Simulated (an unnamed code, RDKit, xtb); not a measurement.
# Isomers of C4H6FNO, a sample narrowed down

Which of a sample of isomers of C4H6FNO is the most stable in the gas at 298.15 K, and what are its properties? The sample is small against all isomers, and the most stable one of this formula need not be in it.

The funnel: GFN2-xTB relaxations, single points with a density functional, relaxations at B3LYP/def2-SVP, harmonic vibrations (at GFN2-xTB), and a last energy at a higher level. All values are calculated.

## (1) Drawing up candidates

Isomers were taken from a list of plausible structures; this is a sample, not all of them. That gives 14 candidates.

| label | SMILES | spin |
| --- | --- | --- |
| c005 | CC(=O)N/C=C/F | singlet |
| c148 | C/C(=C\F)C(N)=O | singlet |
| c171 | C=C(CF)C(N)=O | singlet |
| c211 | CO[C@H](F)CC#N | singlet |
| c274 | O=C1C[C@H](F)CN1 | singlet |
| c283 | N=C1[C@@H](O)C[C@@H]1F | singlet |
| c378 | FCC1=NCOC1 | singlet |
| c393 | O=CN[C@@H]1C[C@H]1F | singlet |
| c486 | C=C(F)C(=O)NC | singlet |
| c498 | CO[C@](C)(F)C#N | singlet |
| c708 | C/C(F)=C/C(N)=O | singlet |
| c796 | CCO[C@H](F)C#N | singlet |
| c948 | C=N/C(=C\F)OC | singlet |
| c953 | C=C(F)CNC=O | singlet |

Candidates are built by distance geometry, with a force field where one applies, in up to four conformers (letters a to d).

## (2) Search with GFN2-xTB

All 31 starts are relaxed the same way. One of them, c393a (taken from a list of plausible isomers, embedded by distance geometry and MMFF94), in full:

start.xyz reads:

```xyz
13
c393a
C      1.283123    -0.510861    -0.309287
C     -0.769531     0.145975     0.944987
C     -1.087502     1.345380     1.737592
C     -0.298791     0.279570     2.390593
F     -0.948229    -0.532113     3.324651
N      0.163538     0.295961    -0.162389
O      1.658449    -1.372053     0.433063
H      1.830437    -0.304428    -1.265606
H     -0.125341     0.908745    -0.941716
H     -1.517621    -0.642246     0.799156
H     -0.674427     2.301377     1.550018
H     -2.164588     1.438728     2.075429
H      0.712364     0.421114     2.654047
```

The run is started by

```console
$ xtb start.xyz --gfn 2 --opt
```

Log, shortened:

```text
* xtb version 6.7.1
[...]
          :  # basis functions                  34          :
[...]
          :  # electrons                        40          :
[...]
          :  Hamiltonian                  GFN2-xTB          :
[...]
          :  net charge                          0          :
          :  unpaired electrons                  0          :
[...]
   *** convergence criteria satisfied after 11 iterations ***
[...]
   *** GEOMETRY OPTIMIZATION CONVERGED AFTER 51 ITERATIONS ***
[...]
   *** convergence criteria satisfied after 3 iterations ***
[...]
         ::                     SUMMARY                     ::
         :::::::::::::::::::::::::::::::::::::::::::::::::::::
         :: total energy             -23.314887825077 Eh    ::
         :: gradient norm              0.000362347464 Eh/a0 ::
         :: HOMO-LUMO gap              4.863081725694 eV    ::
         ::.................................................::
         :: SCC energy               -23.553737787596 Eh    ::
         :: -> isotropic ES            0.047340041565 Eh    ::
         :: -> anisotropic ES          0.002490166034 Eh    ::
         :: -> anisotropic XC          0.001514686221 Eh    ::
         :: -> dispersion             -0.007504095783 Eh    ::
         :: repulsion energy           0.238849962519 Eh    ::
         :: add. restraining           0.000000000000 Eh    ::
         :: total charge               0.000000000000 e     ::
         :::::::::::::::::::::::::::::::::::::::::::::::::::::
[...]
        20        2.0000           -0.4083442             -11.1116 (HOMO)
        21                         -0.2296292              -6.2485 (LUMO)
[...]
     #   Z          covCN         q      C6AA      α(0)
     1   6          2.694     0.254    22.731     7.803
     2   6          3.793     0.035    20.001     6.369
     3   6          3.806    -0.087    22.147     6.699
     4   6          3.663     0.140    18.569     6.181
     5   9          0.784    -0.245    11.712     4.042
     6   7          2.681    -0.167    24.604     7.367
     7   8          0.857    -0.402    21.715     6.248
     8   1          0.922     0.008     2.925     2.675
     9   1          0.860     0.179     1.218     1.729
    10   1          0.925     0.061     2.186     2.312
    11   1          0.926     0.076     2.025     2.225
    12   1          0.926     0.067     2.114     2.273
    13   1          0.926     0.081     1.972     2.196
[...]
     #   Z sym  total        # sym  WBO       # sym  WBO       # sym  WBO
 ---------------------------------------------------------------------------
     1   6      3.954 --     7      1.734     6      1.260     8      0.921
     2   6      3.922 --     6      1.001    10      0.967     4      0.949
                             3      0.945
     3   6      3.934 --    12      0.975    11      0.974     4      0.963
                             2      0.945
     4   6      3.851 --     3      0.963    13      0.958     2      0.949
                             5      0.937
     5   9      1.024 --     4      0.937
     6   7      3.464 --     1      1.260     2      1.001     9      0.944
                             7      0.209
     7   8      2.038 --     1      1.734     6      0.209
     8   1      1.000 --     1      0.921
     9   1      0.968 --     6      0.944
[...]
molecular dipole:
                 x           y           z       tot (Debye)
 q only:       -0.768       0.155      -1.098
   full:       -0.858       0.073      -1.477       4.345
molecular quadrupole (traceless):
[...]
          | TOTAL ENERGY              -23.314887825077 Eh   |
          | GRADIENT NORM               0.000362347464 Eh/α |
          | HOMO-LUMO GAP               4.863081725694 eV   |
           -------------------------------------------------
[...]
```

Hardware: 2 threads of Arm Neoverse V2, shared host.

## (3) The minima found

31 of the 31 relaxations converged; 1 ended on a minimum already found. 30 distinct structures remain, the lowest 22 here:

```
label  start         SMILES after     spin  energy (kcal/mol)
c274a  drawn     O=C1C[C@H](F)CN1  singlet                0.0
c274b  drawn     O=C1C[C@H](F)CN1  singlet                0.2
c005a  drawn        CC(=O)N/C=C/F  singlet               23.5
c005b  drawn        CC(=O)N/C=C/F  singlet               24.3
c378a  drawn           FCC1=NCOC1  singlet               25.4
c708a  drawn      C/C(F)=C/C(N)=O  singlet               25.5
c148a  drawn      C/C(=C\F)C(N)=O  singlet               26.9
c708b  drawn      C/C(F)=C/C(N)=O  singlet               28.1
c486a  drawn        C=C(F)C(=O)NC  singlet               28.3
c148b  drawn      C/C(=C\F)C(N)=O  singlet               28.5
c171a  drawn        C=C(CF)C(N)=O  singlet               32.1
c393a  drawn  O=CN[C@@H]1C[C@H]1F  singlet               32.1
c171c  drawn        C=C(CF)C(N)=O  singlet               32.2
c953b  drawn          C=C(F)CNC=O  singlet               33.4
c171b  drawn        C=C(CF)C(N)=O  singlet               33.5
c486b  drawn        C=C(F)C(=O)NC  singlet               33.9
c171d  drawn        C=C(CF)C(N)=O  singlet               34.0
c211b  drawn       CO[C@H](F)CC#N  singlet               39.8
c211a  drawn       CO[C@H](F)CC#N  singlet               40.4
c211c  drawn       CO[C@H](F)CC#N  singlet               41.6
c498a  drawn      CO[C@](C)(F)C#N  singlet               44.7
c498b  drawn      CO[C@](C)(F)C#N  singlet               46.3
```

## (4) Single points on the low minima

A choice of the minima (the low ones first, few conformers of a pattern, up to a cap) and the lowest that fell apart get a single point at r2SCAN-D4/def2-SVP on the tight-binding geometry, and one at HF/STO-3G for comparison. The lowest singlets are also tried as triplets at the same geometry (label ending in t). The first, c274a:

input.yaml reads:

```yaml
crystal:
  periodic: [false, false, false]
  atoms:
    - symbol: C
      position_ang: [-1.228837, 0.322419, 0.138917]
    - symbol: C
      position_ang: [0.211909, 0.788916, -0.050249]
    - symbol: C
      position_ang: [0.945945, 0.344783, 1.210937]
    - symbol: C
      position_ang: [-0.158515, 0.001974, 2.224108]
    - symbol: F
      position_ang: [1.692236, -0.786624, 0.950120]
    - symbol: N
      position_ang: [-1.346735, -0.094061, 1.418116]
    - symbol: O
      position_ang: [-2.109792, 0.332376, -0.682753]
    - symbol: H
      position_ang: [0.225089, 1.871509, -0.170770]
    - symbol: H
      position_ang: [0.644286, 0.336595, -0.941529]
    - symbol: H
      position_ang: [1.658995, 1.081738, 1.592199]
    - symbol: H
      position_ang: [-0.255491, 0.787509, 2.982367]
    - symbol: H
      position_ang: [0.068114, -0.945205, 2.721761]
    - symbol: H
      position_ang: [-2.213722, -0.452182, 1.783169]
basis:
  gaussian:
    orbitals: def2-SVP
total_charge: 0
hamiltonian:
  xc: r2scan
  dispersion: d4
scf:
  lower_state_search: off
```

The run is started by

```console
$ dft run input.yaml --threads 2 --pin off --max-ram 4350MiB --events-out events.jsonl --progress --plain --runs-dir runs
```

Log, shortened:

```text
Warning: RAYON_NUM_THREADS=2 ignored (pool sized by the plan → 2); use --threads N
Functional definition: r2SCAN
  name "r2SCAN"
[...]
1443 factors; their error is unknown
[...]
mean field -10486.68566907 eV, -385.3785902076 hartree, gradient 5.3e-6 eV, S^2 0.000000; 0 other end points of the search recorded, 0 dependent functions left out
reference -10486.68567782 eV, -385.3785905292 hartree; 27, 27 occupied and 101, 101 virtual orbitals, 1443 factors
Total energy: -10486.75753101 eV, -385.3812310849 hartree
Checks for a lower state left out: stability, starts, cluster_reference, orbital_swaps, neighbouring_geometries, increment
```

It took 2 s on 2 threads of Arm Neoverse V2, shared host; peak memory 0.16 GiB.

Relative energies in kcal/mol, each column from its lowest structure that stays in one piece:

```
 label            SMILES     spin  GFN2-xTB  HF/STO-3G  r2SCAN-D4/def2-SVP
 c274a  O=C1C[C@H](F)CN1  singlet       0.0        0.1                 0.0
 c274b  O=C1C[C@H](F)CN1  singlet       0.2        0.0                 0.5
 c708a   C/C(F)=C/C(N)=O  singlet      25.5       38.9                 7.2
 c708b   C/C(F)=C/C(N)=O  singlet      28.1       39.4                10.1
 c148a   C/C(=C\F)C(N)=O  singlet      26.9       41.3                10.7
 c148b   C/C(=C\F)C(N)=O  singlet      28.5       43.0                12.4
 c486a     C=C(F)C(=O)NC  singlet      28.3       43.5                15.9
 c005a     CC(=O)N/C=C/F  singlet      23.5       40.7                18.9
 c005b     CC(=O)N/C=C/F  singlet      24.3       41.9                19.1
 c378a        FCC1=NCOC1  singlet      25.4       14.6                37.3
c708at   C/C(F)=C/C(N)=O  triplet         –          –                97.5
c274at  O=C1C[C@H](F)CN1  triplet         –          –               123.4
```

## (5) Third filter: density-functional geometries

5 candidates are relaxed at B3LYP/def2-SVP (chosen among the lowest in one piece, one conformer a pattern). The first, c274a:

input.yaml reads:

```yaml
crystal:
  periodic: [false, false, false]
  atoms:
    - {symbol: C, position_ang: [-1.228837, 0.322419, 0.138917]}
    - {symbol: C, position_ang: [0.211909, 0.788916, -0.050249]}
    - {symbol: C, position_ang: [0.945945, 0.344783, 1.210937]}
    - {symbol: C, position_ang: [-0.158515, 0.001974, 2.224108]}
    - {symbol: F, position_ang: [1.692236, -0.786624, 0.950120]}
    - {symbol: "N", position_ang: [-1.346735, -0.094061, 1.418116]}
    - {symbol: O, position_ang: [-2.109792, 0.332376, -0.682753]}
    - {symbol: H, position_ang: [0.225089, 1.871509, -0.170770]}
    - {symbol: H, position_ang: [0.644286, 0.336595, -0.941529]}
    - {symbol: H, position_ang: [1.658995, 1.081738, 1.592199]}
    - {symbol: H, position_ang: [-0.255491, 0.787509, 2.982367]}
    - {symbol: H, position_ang: [0.068114, -0.945205, 2.721761]}
    - {symbol: H, position_ang: [-2.213722, -0.452182, 1.783169]}
basis:
  gaussian: {orbitals: def2-SVP}
hamiltonian: {xc: {name: B3LYP}}
scf: {lower_state_search: "off"}
relax: {f_tol: 0.006}
```

The run is started by

```console
$ dft run input.yaml --threads 2 --pin off --max-ram 4350MiB --events-out events.jsonl --progress --plain --runs-dir runs
```

Log:

```text
Warning: RAYON_NUM_THREADS=2 ignored (pool sized by the plan → 2); use --threads N
The last accepted step is kept in runs//last_step.txt (removed where the run ends without a failure and the disk answers)
Functional definition: B3LYP
  name "B3LYP"
  parameter a0 = 0.2
  parameter ax = 0.72
  parameter ac = 0.81
  exchange = (1 - a0 - ax)*slater_x + ax*b88_x + a0*exact_x
  correlation = (1 - ac)*vwn_rpa_c + ac*lyp_c
these checks for a lower state are left out or cut short: stability, starts, cluster_reference, orbital_swaps, neighbouring_geometries, increment
1441 factors; integrals over basis functions are off by at most 3.5e-4 eV
mean field evaluation 1: about -10484.3322 eV, gradient 6.2e1 eV
mean field evaluation 2: about -10479.7534 eV, gradient 8.0e1 eV
mean field evaluation 4: about -10492.0529 eV, gradient 4.6e0 eV
mean field evaluation 8: about -10492.1419 eV, gradient 8.4e-2 eV
mean field evaluation 16: about -10492.1419 eV, gradient 1.4e-5 eV
mean field -10492.14192089 eV, -385.5791037635 hartree, gradient 1.9e-6 eV, S^2 0.000000; 0 other end points of the search recorded, 0 dependent functions left out
the calculation of the forces begins
reference -10492.14214100 eV, -385.5791118523 hartree; 27, 27 occupied and 101, 101 virtual orbitals, 1441 factors
relax step   1: F+E_penalty+E_count = -10492.14192089 eV  Δ(F+E_penalty+E_count) = +0.000e0 eV  max|allowed force component| = 6.268e-1 eV/Å  Δτ_max = 0.0000 Å  (16 SCF iters, accepted)
these checks for a lower state are left out or cut short: stability, starts, cluster_reference, orbital_swaps, neighbouring_geometries, increment
1441 factors; integrals over basis functions are off by at most 3.7e-4 eV
mean field -10492.17910030 eV, -385.5804700817 hartree, gradient 1.4e-6 eV, S^2 0.000000; 0 other end points of the search recorded, 0 dependent functions left out
the calculation of the forces begins
reference -10492.17932043 eV, -385.5804781713 hartree; 27, 27 occupied and 101, 101 virtual orbitals, 1441 factors
relax step   2: F+E_penalty+E_count = -10492.17910030 eV  Δ(F+E_penalty+E_count) = -3.718e-2 eV  max|allowed force component| = 3.596e-1 eV/Å  Δτ_max = 0.0362 Å  (21 SCF iters, accepted)
these checks for a lower state are left out or cut short: stability, starts, cluster_reference, orbital_swaps, neighbouring_geometries, increment
1441 factors; integrals over basis functions are off by at most 3.8e-4 eV
mean field evaluation 32: about -10492.1868 eV, gradient 1.5e-6 eV
mean field -10492.18682717 eV, -385.5807540389 hartree, gradient 1.5e-6 eV, S^2 0.000000; 0 other end points of the search recorded, 0 dependent functions left out
the calculation of the forces begins
reference -10492.18704699 eV, -385.5807621169 hartree; 27, 27 occupied and 101, 101 virtual orbitals, 1441 factors
relax step   3: F+E_penalty+E_count = -10492.18682717 eV  Δ(F+E_penalty+E_count) = -7.727e-3 eV  max|allowed force component| = 1.072e-1 eV/Å  Δτ_max = 0.0401 Å  (21 SCF iters, accepted)
[... 5 lines left out ...]
relax step   4: F+E_penalty+E_count = -10492.19065147 eV  Δ(F+E_penalty+E_count) = -3.824e-3 eV  max|allowed force component| = 9.390e-2 eV/Å  Δτ_max = 0.0433 Å  (21 SCF iters, accepted)
[... 5 lines left out ...]
relax step   5: F+E_penalty+E_count = -10492.19431147 eV  Δ(F+E_penalty+E_count) = -3.660e-3 eV  max|allowed force component| = 1.518e-1 eV/Å  Δτ_max = 0.0661 Å  (20 SCF iters, accepted)
[... 5 lines left out ...]
relax step   6: F+E_penalty+E_count = -10492.19677598 eV  Δ(F+E_penalty+E_count) = -2.465e-3 eV  max|allowed force component| = 9.939e-2 eV/Å  Δτ_max = 0.0229 Å  (21 SCF iters, accepted)
[... 5 lines left out ...]
relax step   7: F+E_penalty+E_count = -10492.19774693 eV  Δ(F+E_penalty+E_count) = -9.710e-4 eV  max|allowed force component| = 5.489e-2 eV/Å  Δτ_max = 0.0112 Å  (22 SCF iters, accepted)
[... 6 lines left out ...]
relax step   8: F+E_penalty+E_count = -10492.19788783 eV  Δ(F+E_penalty+E_count) = -1.409e-4 eV  max|allowed force component| = 2.050e-2 eV/Å  Δτ_max = 0.0070 Å  (15 SCF iters, accepted)
[... 5 lines left out ...]
relax step   9: F+E_penalty+E_count = -10492.19795142 eV  Δ(F+E_penalty+E_count) = -6.358e-5 eV  max|allowed force component| = 2.409e-2 eV/Å  Δτ_max = 0.0081 Å  (22 SCF iters, accepted)
these checks for a lower state are left out or cut short: stability, starts, cluster_reference, orbital_swaps, neighbouring_geometries, increment
1441 factors; integrals over basis functions are off by at most 3.9e-4 eV
mean field -10492.19797003 eV, -385.5811635313 hartree, gradient 2.1e-6 eV, S^2 0.000000; 0 other end points of the search recorded, 0 dependent functions left out
the calculation of the forces begins
reference -10492.19818909 eV, -385.5811715817 hartree; 27, 27 occupied and 101, 101 virtual orbitals, 1441 factors
relax step  10: F+E_penalty+E_count = -10492.19797003 eV  Δ(F+E_penalty+E_count) = -1.861e-5 eV  max|allowed force component| = 3.763e-3 eV/Å  Δτ_max = 0.0012 Å  (13 SCF iters, accepted)
Total energy: -10492.19818909 eV, -385.5811715817 hartree
Atom 0 at    -1.212935     0.270475     0.112634 Å, force     0.000199     0.001224    -0.003461 eV/Å
Atom 1 at     0.210117     0.827882    -0.024777 Å, force    -0.000685    -0.001893     0.000507 eV/Å
Atom 2 at     0.952356     0.293846     1.194556 Å, force    -0.002097     0.003763     0.000779 eV/Å
Atom 3 at    -0.154764     0.052400     2.235558 Å, force     0.000013     0.000450     0.000285 eV/Å
Atom 4 at     1.538884    -0.923807     0.875691 Å, force     0.001424    -0.002500    -0.000463 eV/Å
Atom 5 at    -1.331134    -0.146893     1.414145 Å, force     0.003272     0.002299    -0.002409 eV/Å
Atom 6 at    -2.074568     0.229865    -0.736697 Å, force     0.000050    -0.000694     0.002226 eV/Å
Atom 7 at     0.154544     1.929415    -0.017669 Å, force    -0.000199     0.000131     0.000415 eV/Å
Atom 8 at     0.676959     0.516322    -0.968941 Å, force     0.000208     0.000090     0.000013 eV/Å
Atom 9 at     1.747774     0.956105     1.570727 Å, force     0.000057    -0.000734     0.000123 eV/Å
Atom 10 at    -0.254944     0.921159     2.914532 Å, force     0.000308    -0.000141     0.000480 eV/Å
Atom 11 at     0.093781    -0.831822     2.843493 Å, force     0.000300    -0.000466     0.000131 eV/Å
Atom 12 at    -2.212589    -0.505199     1.763139 Å, force    -0.002849    -0.001528     0.001374 eV/Å
Dipole moment:     0.255491     0.267792     0.719566 e Å
Checks for a lower state left out: stability, starts, cluster_reference, orbital_swaps, neighbouring_geometries, increment
```

Wall time 29 s (2 threads of Arm Neoverse V2, shared host); peak memory 0.29 GiB.

Energy change by step (eV): 0.0000, -0.0372, -0.0449, -0.0487, -0.0524, -0.0549, -0.0558, -0.0560, -0.0560, -0.0560.

After the run. Bond lengths: C1–C2 1.534 Å, C2–C3 1.524 Å, C3–C4 1.539 Å, C3–F5 1.389 Å, C1–N6 1.372 Å, C4–N6 1.449 Å, C1–O7 1.211 Å, C2–H8 1.103 Å, C2–H9 1.098 Å, C3–H10 1.101 Å, C4–H11 1.107 Å, C4–H12 1.101 Å, N6–H13 1.013 Å. Some angles: C1–C2–C3 104.6°, C2–C1–N6 106.0°, C2–C1–O7 127.5°, N6–C1–O7 126.4°, C2–C3–C4 104.2°, C2–C3–F5 109.2°, C4–C3–F5 108.8°, C3–C4–N6 102.8°, C1–N6–C4 115.2°, C1–C2–H8 108.4°.

## (6) Ranking at B3LYP/def2-SVP

```csv
label,spin,r2SCAN-D4/def2-SVP (kcal/mol),"B3LYP/def2-SVP, relaxed (kcal/mol)",time
c274a,singlet,0.0,0.0,29 s
c708a,singlet,7.2,5.8,20 s
c148a,singlet,10.7,9.8,17 s
c486a,singlet,15.9,13.7,17 s
c005a,singlet,18.9,15.9,2.7 min
```

c274a: Bond lengths: C1–C2 1.534 Å, C2–C3 1.524 Å, C3–C4 1.539 Å, C3–F5 1.389 Å, C1–N6 1.372 Å, C4–N6 1.449 Å, C1–O7 1.211 Å, C2–H8 1.103 Å, C2–H9 1.098 Å, C3–H10 1.101 Å, C4–H11 1.107 Å, C4–H12 1.101 Å, N6–H13 1.013 Å. Some angles: C1–C2–C3 104.6°, C2–C1–N6 106.0°, C2–C1–O7 127.5°, N6–C1–O7 126.4°, C2–C3–C4 104.2°, C2–C3–F5 109.2°, C4–C3–F5 108.8°, C3–C4–N6 102.8°, C1–N6–C4 115.2°, C1–C2–H8 108.4°.

c708a: Bond lengths: C1–C2 1.489 Å, C2–C3 1.340 Å, C3–C4 1.496 Å, C2–F5 1.358 Å, C4–N6 1.365 Å, C4–O7 1.221 Å, C1–H8 1.103 Å, C1–H9 1.097 Å, C1–H10 1.103 Å, C3–H11 1.091 Å, N6–H12 1.012 Å, N6–H13 1.010 Å. Some angles: C1–C2–C3 128.0°, C1–C2–F5 111.5°, C3–C2–F5 120.6°, C2–C3–C4 130.0°, C3–C4–N6 117.7°, C3–C4–O7 119.8°, N6–C4–O7 122.5°, C2–C1–H8 110.2°, C2–C1–H9 111.0°, C2–C1–H10 110.2°.

c148a: Bond lengths: C1–C2 1.505 Å, C2–C3 1.340 Å, C2–C4 1.505 Å, C3–F5 1.334 Å, C4–N6 1.367 Å, C4–O7 1.221 Å, C1–H8 1.104 Å, C1–H9 1.098 Å, C1–H10 1.104 Å, C3–H11 1.092 Å, N6–H12 1.013 Å, N6–H13 1.010 Å. Some angles: C1–C2–C3 122.5°, C1–C2–C4 122.4°, C3–C2–C4 115.1°, C2–C3–F5 122.5°, C2–C4–N6 115.3°, C2–C4–O7 122.9°, N6–C4–O7 121.8°, C2–C1–H8 111.5°, C2–C1–H9 110.7°, C2–C1–H10 111.5°.

c486a: Bond lengths: C1–C2 1.330 Å, C2–C3 1.506 Å, C2–F5 1.353 Å, C3–N6 1.361 Å, C4–N6 1.446 Å, C3–O7 1.220 Å, C1–H8 1.090 Å, C1–H9 1.091 Å, N6–H10 1.013 Å, C4–H11 1.098 Å, C4–H12 1.103 Å, C4–H13 1.103 Å. Some angles: C1–C2–C3 124.0°, C1–C2–F5 121.3°, C3–C2–F5 114.6°, C2–C3–N6 114.1°, C2–C3–O7 121.1°, N6–C3–O7 124.8°, C3–N6–C4 122.7°, C2–C1–H8 118.2°, C2–C1–H9 121.2°, C3–N6–H10 117.7°.

(Continued in part 2 of 2.)
